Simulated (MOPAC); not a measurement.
# CH7N2Si (SMILES C[Si](N)N): PM6

Aim: the vertical ionisation energy of CH7N2Si at PM6, from 2 runs. 

Program for the calculation: MOPAC 23.2.5.

13 further runs of the same task are left out: 13 set aside as unsound or not needed.

## Step 1: The molecule

CH7N2Si: 11 atoms, total charge 0, spin state doublet. SMILES: `C[Si](N)N`. The shape was relaxed beforehand at PM6. This is one conformer, not always the lowest.

Bond lengths: C1–Si2 1.853 Å, Si2–N3 1.694 Å, Si2–N4 1.694 Å, C1–H5 1.102 Å, C1–H6 1.102 Å, C1–H7 1.099 Å, N3–H8 1.009 Å, N3–H9 1.011 Å, N4–H10 1.009 Å, N4–H11 1.011 Å. Some angles: C1–Si2–N3 114.5°, C1–Si2–N4 114.5°, N3–Si2–N4 126.8°, Si2–C1–H5 109.9°, Si2–C1–H6 109.9°, Si2–C1–H7 112.1°, Si2–N3–H8 124.5°, Si2–N3–H9 125.6°, Si2–N4–H10 124.5°, Si2–N4–H11 125.7°.

## Step 2: The harmonic vibrations at PM6

The input, mol.mop:

```
THERMO(298,398,100) UHF FORCE PM6 THREADS=1 AUX(PRECISION=6)
CH7N2Si

C     -0.610665 1     1.413638 1    -0.291638 1
Si     0.367245 1    -0.105519 1     0.121166 1
N      0.004449 1    -0.785314 1     1.629307 1
N      1.021465 1    -0.905530 1    -1.220534 1
H     -0.098640 1     1.986365 1    -1.081364 1
H     -0.691588 1     2.060118 1     0.596868 1
H     -1.624673 1     1.171078 1    -0.639259 1
H      0.467381 1    -1.593032 1     2.019444 1
H     -0.686432 1    -0.438802 1     2.280908 1
H      1.604939 1    -1.727583 1    -1.168426 1
H      0.907646 1    -0.627219 1    -2.185705 1
```

The run is started by

```bash
$ mopac mol.mop
```

mol.out, shortened:

```text
MOPAC v23.2.5
PM6 CALCULATION RESULTS
[...]
           Empirical Formula: C H7 N2 Si  =    11 atoms
      MOLECULAR POINT GROUP   :   Cs
[...]
 DIPOLE           X         Y         Z       TOTAL
 POINT-CHG.     1.104     0.044     0.229     1.129
 HYBRID        -0.439     0.137     0.718     0.853
 SUM            0.665     0.181     0.947     1.172
          GRADIENT NORM =   0.01630
[...]
          ZERO POINT ENERGY      47.694 KCAL/MOL
[...]
 FREQUENCY           106.19         C  1 -- H  7         +33.5% (504.4%)      0.0%
[...]
 FREQUENCY           123.37         C  1 -- Si 2         +18.2% (173.2%)      0.3%
[...]
 FREQUENCY          2788.95         N  4 -- H 11         +32.1% ( 57.9%)     98.9%
[...]
 FREQUENCY          2789.99         N  3 -- H  9         +33.3% ( 58.8%)     98.9%
[...]
 FREQUENCY          2829.63         N  4 -- H 10         +32.8% ( 56.5%)     98.9%
[...]
 FREQUENCY          2835.46         N  3 -- H  8         +34.0% ( 57.4%)     98.9%
[...]
   TEMP. (K)   PARTITION FUNCTION   H.O.F.    ENTHALPY  HEAT CAPACITY ENTROPY
                                   KCAL/MOL   CAL/MOLE    CAL/K/MOL  CAL/K/MOL
 298.00  VIB.     0.5762D+02                  3034.1944    19.6963    18.2377
         ROT.     0.7923D+05                   888.2803     2.9808    25.3966
         INT.     0.4565D+07                  3922.4747    22.6771    43.6343
         TRA.     0.6300D+27                  1480.4672     4.9680    38.8648
         TOT.                       -6.096    5402.9418    27.6451    82.4991
 298.00  VIB.     0.5762D+02                  3034.1944    19.6963    18.2377
         ROT.     0.7923D+05                   888.2803     2.9808    25.3966
[...]
           FORCE CONSTANT IN CARTESIAN COORDINATES (Millidynes/A)
    ATOM   CHEMICAL       X               Y               Z
   NUMBER   SYMBOL  FORCE CONSTANT  FORCE CONSTANT  FORCE CONSTANT
      1       C        5.454765        5.538726        5.369502
      2      Si        5.627529        8.018895        0.864848
      3       N        6.114793        7.483920        0.659651
      4       N        6.120321        6.616427        1.521616
      5       H        0.877519        3.252707        0.859949
      6       H        0.883521        2.253370        1.853285
      7       H        0.963653        0.606610        3.422876
      8       H        4.327500        0.863942        0.111645
      9       H        1.648332        3.500058        0.098912
     10       H        4.331277        0.780657        0.191153
[...]
 * JOB ENDED NORMALLY *
[...]
```

It took 0.55 s on 1 thread of Intel Xeon Platinum 8259CL at 2.50GHz (Skylake/Cascade Lake), shared host.

## Step 3: The singlet cation: a single-point energy at PM6

The input, mol.mop:

```
PM6 DISP CHARGE=1 1SCF AUX(PRECISION=6) T=10M THREADS=1
CH7N2Si

C     -0.610665 +1     1.413638 +1    -0.291638 +1
Si     0.367245 +1    -0.105519 +1     0.121166 +1
N      0.004449 +1    -0.785314 +1     1.629307 +1
N      1.021465 +1    -0.905530 +1    -1.220534 +1
H     -0.098640 +1     1.986365 +1    -1.081364 +1
H     -0.691588 +1     2.060118 +1     0.596868 +1
H     -1.624673 +1     1.171078 +1    -0.639259 +1
H      0.467381 +1    -1.593032 +1     2.019444 +1
H     -0.686432 +1    -0.438802 +1     2.280908 +1
H      1.604939 +1    -1.727583 +1    -1.168426 +1
H      0.907646 +1    -0.627219 +1    -2.185705 +1
```

The run is started by

```bash
$ mopac mol.mop
```

mol.out, shortened:

```text
MOPAC v23.2.5
PM6 CALCULATION RESULTS
[...]
           Empirical Formula: C H7 N2 Si  =    11 atoms
      MOLECULAR POINT GROUP   :   Cs
[...]
     SCF FIELD WAS ACHIEVED
[...]
                              SUM =        128.12948 KCAL/MOL = FINAL HEAT OF FORMATION
          TOTAL ENERGY            =       -644.43173 EV
          ELECTRONIC ENERGY       =      -2094.56697 EV
          CORE-CORE REPULSION     =       1450.13524 EV
          COSMO AREA              =        116.19 SQUARE ANGSTROMS
          COSMO VOLUME            =        103.83 CUBIC ANGSTROMS
          IONIZATION POTENTIAL    =         15.037527 EV
          HOMO LUMO ENERGIES (EV) =        -15.038 -5.710
          NO. OF FILLED LEVELS    =         12
          MOLECULAR WEIGHT        =         75.1652         POINT GROUP:  Cs
[...]
              NET ATOMIC CHARGES AND DIPOLE CONTRIBUTIONS
  ATOM NO.   TYPE          CHARGE      No. of ELECS.   s-Pop       p-Pop       d-Pop
    1          C          -0.693342        4.6933     1.08300     3.61034
    2         Si           0.995541        3.0045     0.93570     1.14416     0.92460
    3          N          -0.525873        5.5259     1.46019     4.06569
    4          N          -0.525855        5.5259     1.46019     4.06567
    5          H           0.215919        0.7841     0.78408
    6          H           0.215915        0.7841     0.78409
    7          H           0.225292        0.7747     0.77471
    8          H           0.262812        0.7372     0.73719
    9          H           0.283390        0.7166     0.71661
   10          H           0.262814        0.7372     0.73719
   11          H           0.283387        0.7166     0.71661
 DIPOLE           X         Y         Z       TOTAL
 POINT-CHG.     0.437    -0.556     0.180     0.730
 HYBRID         0.722    -0.063     0.260     0.771
 SUM            1.160    -0.619     0.440     1.386
[...]
 * JOB ENDED NORMALLY *
[...]
```

Run time: 0.08 s. Hardware: 1 thread of Intel Xeon Platinum 8259CL at 2.50GHz (Skylake/Cascade Lake), shared host.

## Step 4: Results

At PM6:

| quantity | value |
| --- | --- |
| run 2, PM6: heat of formation | -6.1 kcal/mol |
| run 2, PM6: lowest harmonic wavenumber | 106 cm⁻¹ |
| run 2, PM6: highest harmonic wavenumber | 2835 cm⁻¹ |
| run 2, PM6: zero-point energy | 199.6 kJ/mol |
| singlet cation: total energy | -23.68243 Eh |
| singlet cation: HOMO energy | -15.04 eV |
| singlet cation: LUMO energy | -5.71 eV |
| singlet cation: HOMO–LUMO gap | 9.33 eV |
| singlet cation: heat of formation | 128.1 kcal/mol |
| vertical ionisation energy (to the singlet cation) | 5.821 eV |

What this shows: Removing an electron at fixed nuclei costs 5.82 eV (562 kJ/mol). Only the singlet of the ionised species was computed; a triplet could lie lower. All 27 modes (run 2, PM6) are real, so the shape is a minimum at this level.
